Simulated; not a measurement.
# CH4N2O (urea): revPBE/def2-SVPD

Aim: the electronic atomisation energy of CH4N2O (urea) at revPBE/def2-SVPD, from 5 runs. 

The calculation is run with an electronic-structure code.

37 further runs of the same task are left out: 37 set aside as unsound or not needed.

## (1) The structure to begin with

The species is CH4N2O (8 atoms), meant as a singlet with charge 0. As SMILES, `NC(N)=O`. The coordinates come from a PBE0-D4/def2-TZVP relaxation. This is one conformer, not always the lowest.

Bond lengths: N1–C2 1.376 Å, C2–N3 1.376 Å, C2–O4 1.211 Å, N1–H5 1.006 Å, N1–H6 1.006 Å, N3–H7 1.006 Å, N3–H8 1.006 Å. Angles: N1–C2–N3 114.1°, N1–C2–O4 122.9°, N3–C2–O4 122.9°, C2–N1–H5 113.4°, C2–N1–H6 118.4°, C2–N3–H7 113.4°, C2–N3–H8 118.4°, H5–N1–H6 115.2°, H7–N3–H8 115.2°.

## (2) The energy at revPBE/def2-SVPD

in.yaml

```yaml
crystal:
  periodic: [false, false, false]
  atoms:
    - {symbol: "N", position_ang: [-0.091180, 1.153200, -0.236100]}
    - {symbol: C, position_ang: [-0.242410, -0.206120, -0.390990]}
    - {symbol: N, position_ang: [0.326430, -0.953280, 0.615330]}
    - {symbol: O, position_ang: [-0.825140, -0.701360, -1.330440]}
    - {symbol: H, position_ang: [-0.670530, 1.692970, -0.856600]}
    - {symbol: H, position_ang: [-0.003880, 1.521090, 0.696140]}
    - {symbol: H, position_ang: [0.387130, -1.933960, 0.399490]}
    - {symbol: H, position_ang: [1.119580, -0.572540, 1.103170]}
basis:
  gaussian:
    orbitals: def2-SVPD
total_charge: 0
accuracy: high
output: {orbitals: {seedname: orbitals}}
hamiltonian:
  xc: {name: revPBE}
```

The run is started by

```
dft run in.yaml --threads 1 --pin off --max-ram 3480MiB --events-out events.jsonl --progress --plain --runs-dir runs
```

Standard output:

```text
Warning: RAYON_NUM_THREADS=1 ignored (pool sized by the plan → 1); use --threads N
Functional definition: revPBE
  name "revPBE"
  parameter kappa = 1.245
  parameter beta = 0.06672455060314922
  exchange = pbe_x(kappa = kappa, mu = beta*pi^2/3)
  correlation = pbe_c(beta = beta)
2388 factors; integrals over basis functions are off by at most 3.0e-9 eV
mean field evaluation 1: about -6113.4747 eV, gradient 7.6e1 eV
mean field evaluation 2: about -6071.7914 eV, gradient 1.5e2 eV
mean field evaluation 4: about -6124.1478 eV, gradient 1.1e1 eV
mean field evaluation 8: about -6124.3736 eV, gradient 1.6e-1 eV
mean field evaluation 16: about -6124.3737 eV, gradient 1.3e-5 eV
mean field -6124.37365290 eV, -225.0665804944 hartree, gradient 2.4e-8 eV, S^2 0.000000; 0 other end points of the search recorded, 0 dependent functions left out
reference -6124.37365730 eV, -225.0665806560 hartree; 16, 16 occupied and 99, 99 virtual orbitals, 2388 factors
Total energy: -6124.37365730 eV, -225.0665806560 hartree
```

It took 8.7 s on 1 thread of Arm Neoverse V2, shared host; peak memory 0.32 GiB.

## (3) The C atom, same level

job.yaml

```yaml
crystal:
  periodic: [false, false, false]
  atoms:
    - {symbol: C, position_ang: [0.000000, 0.000000, 0.000000]}
basis:
  gaussian: {orbitals: def2-SVPD}
magnetization: {spin_polarized: true, initial_magnetization: 2}
hamiltonian: {xc: {name: revPBE}}
accuracy: high
```

Run the same way, it converges to -37.80194 Eh (log not shown).

## (4) The H atom

run.yaml

```yaml
basis:
  gaussian:
    orbitals: def2-SVPD
crystal:
  periodic: [false, false, false]
  atoms:
    - symbol: H
      position_ang: [0.000000, 0.000000, 0.000000]
magnetization:
  spin_polarized: true
  initial_magnetization: 1
hamiltonian:
  xc: {name: revPBE}
accuracy: high
```

Run the same way, it converges to -0.50319 Eh (log not shown).

## (5) The N atom

in.yaml

```yaml
crystal:
  periodic: [false, false, false]
  atoms:
    - symbol: N
      position_ang: [0.000000, 0.000000, 0.000000]
basis:
  gaussian: {orbitals: def2-SVPD}
magnetization: {spin_polarized: true, initial_magnetization: 3}
hamiltonian: {xc: {name: revPBE}}
accuracy: high
```

Run the same way, it converges to -54.52357 Eh (log not shown).

## (6) The O atom, same level

input.yaml

```yaml
basis:
  gaussian:
    orbitals: def2-SVPD
crystal:
  periodic: [false, false, false]
  atoms:
    - {symbol: O, position_ang: [0.000000, 0.000000, 0.000000]}
hamiltonian:
  xc: {name: revPBE}
magnetization:
  spin_polarized: true
  initial_magnetization: 2
accuracy: high
```

The run is started by

```
dft run input.yaml --threads 1 --pin off --max-ram 3480MiB --events-out events.jsonl --progress --plain --runs-dir runs
```

Standard output, cut to the lines that bear on the results:

```text
Warning: RAYON_NUM_THREADS=1 ignored (pool sized by the plan → 1); use --threads N
[... 6 set-up lines as earlier in the session ...]
191 factors; integrals over basis functions are off by at most 1.9e-9 eV
mean field evaluation 1: about -2040.2123 eV, gradient 8.0e0 eV
mean field evaluation 2: about -2040.1855 eV, gradient 8.2e0 eV
mean field evaluation 4: about -2040.4704 eV, gradient 1.0e-2 eV
mean field evaluation 8: about -2040.4704 eV, gradient 8.1e-5 eV
mean field evaluation 16: about -2040.4691 eV, gradient 1.8e-1 eV
mean field evaluation 32: about -2040.4704 eV, gradient 9.6e-4 eV
mean field -2040.47041803 eV, -74.9859047819 hartree, gradient 9.3e-9 eV, S^2 2.003239; 2 other end points of the search recorded, 0 dependent functions left out
reference -2040.47042121 eV, -74.9859048988 hartree; 5, 3 occupied and 18, 20 virtual orbitals, 191 factors
Total energy: -2040.47042121 eV, -74.9859048988 hartree
```

Wall time 0.52 s (1 thread of Arm Neoverse V2, shared host).

## (7) Summary of results

At revPBE/def2-SVPD:

```
                     quantity          value
       molecule: total energy  -225.06658 Eh
        molecule: HOMO energy       -5.90 eV
        molecule: LUMO energy       -0.33 eV
      molecule: HOMO–LUMO gap        5.57 eV
         C atom: total energy   -37.80194 Eh
                 C atom: ⟨S²⟩          2.003
         H atom: total energy    -0.50319 Eh
                 H atom: ⟨S²⟩          0.750
         N atom: total energy   -54.52357 Eh
                 N atom: ⟨S²⟩          3.753
         O atom: total energy   -74.98590 Eh
                 O atom: ⟨S²⟩          2.003
electronic atomisation energy      33.166 eV
```

What this shows: Taking the molecule apart into free atoms costs 33.17 eV (765 kcal/mol), before zero-point energy and without spin-orbit coupling.
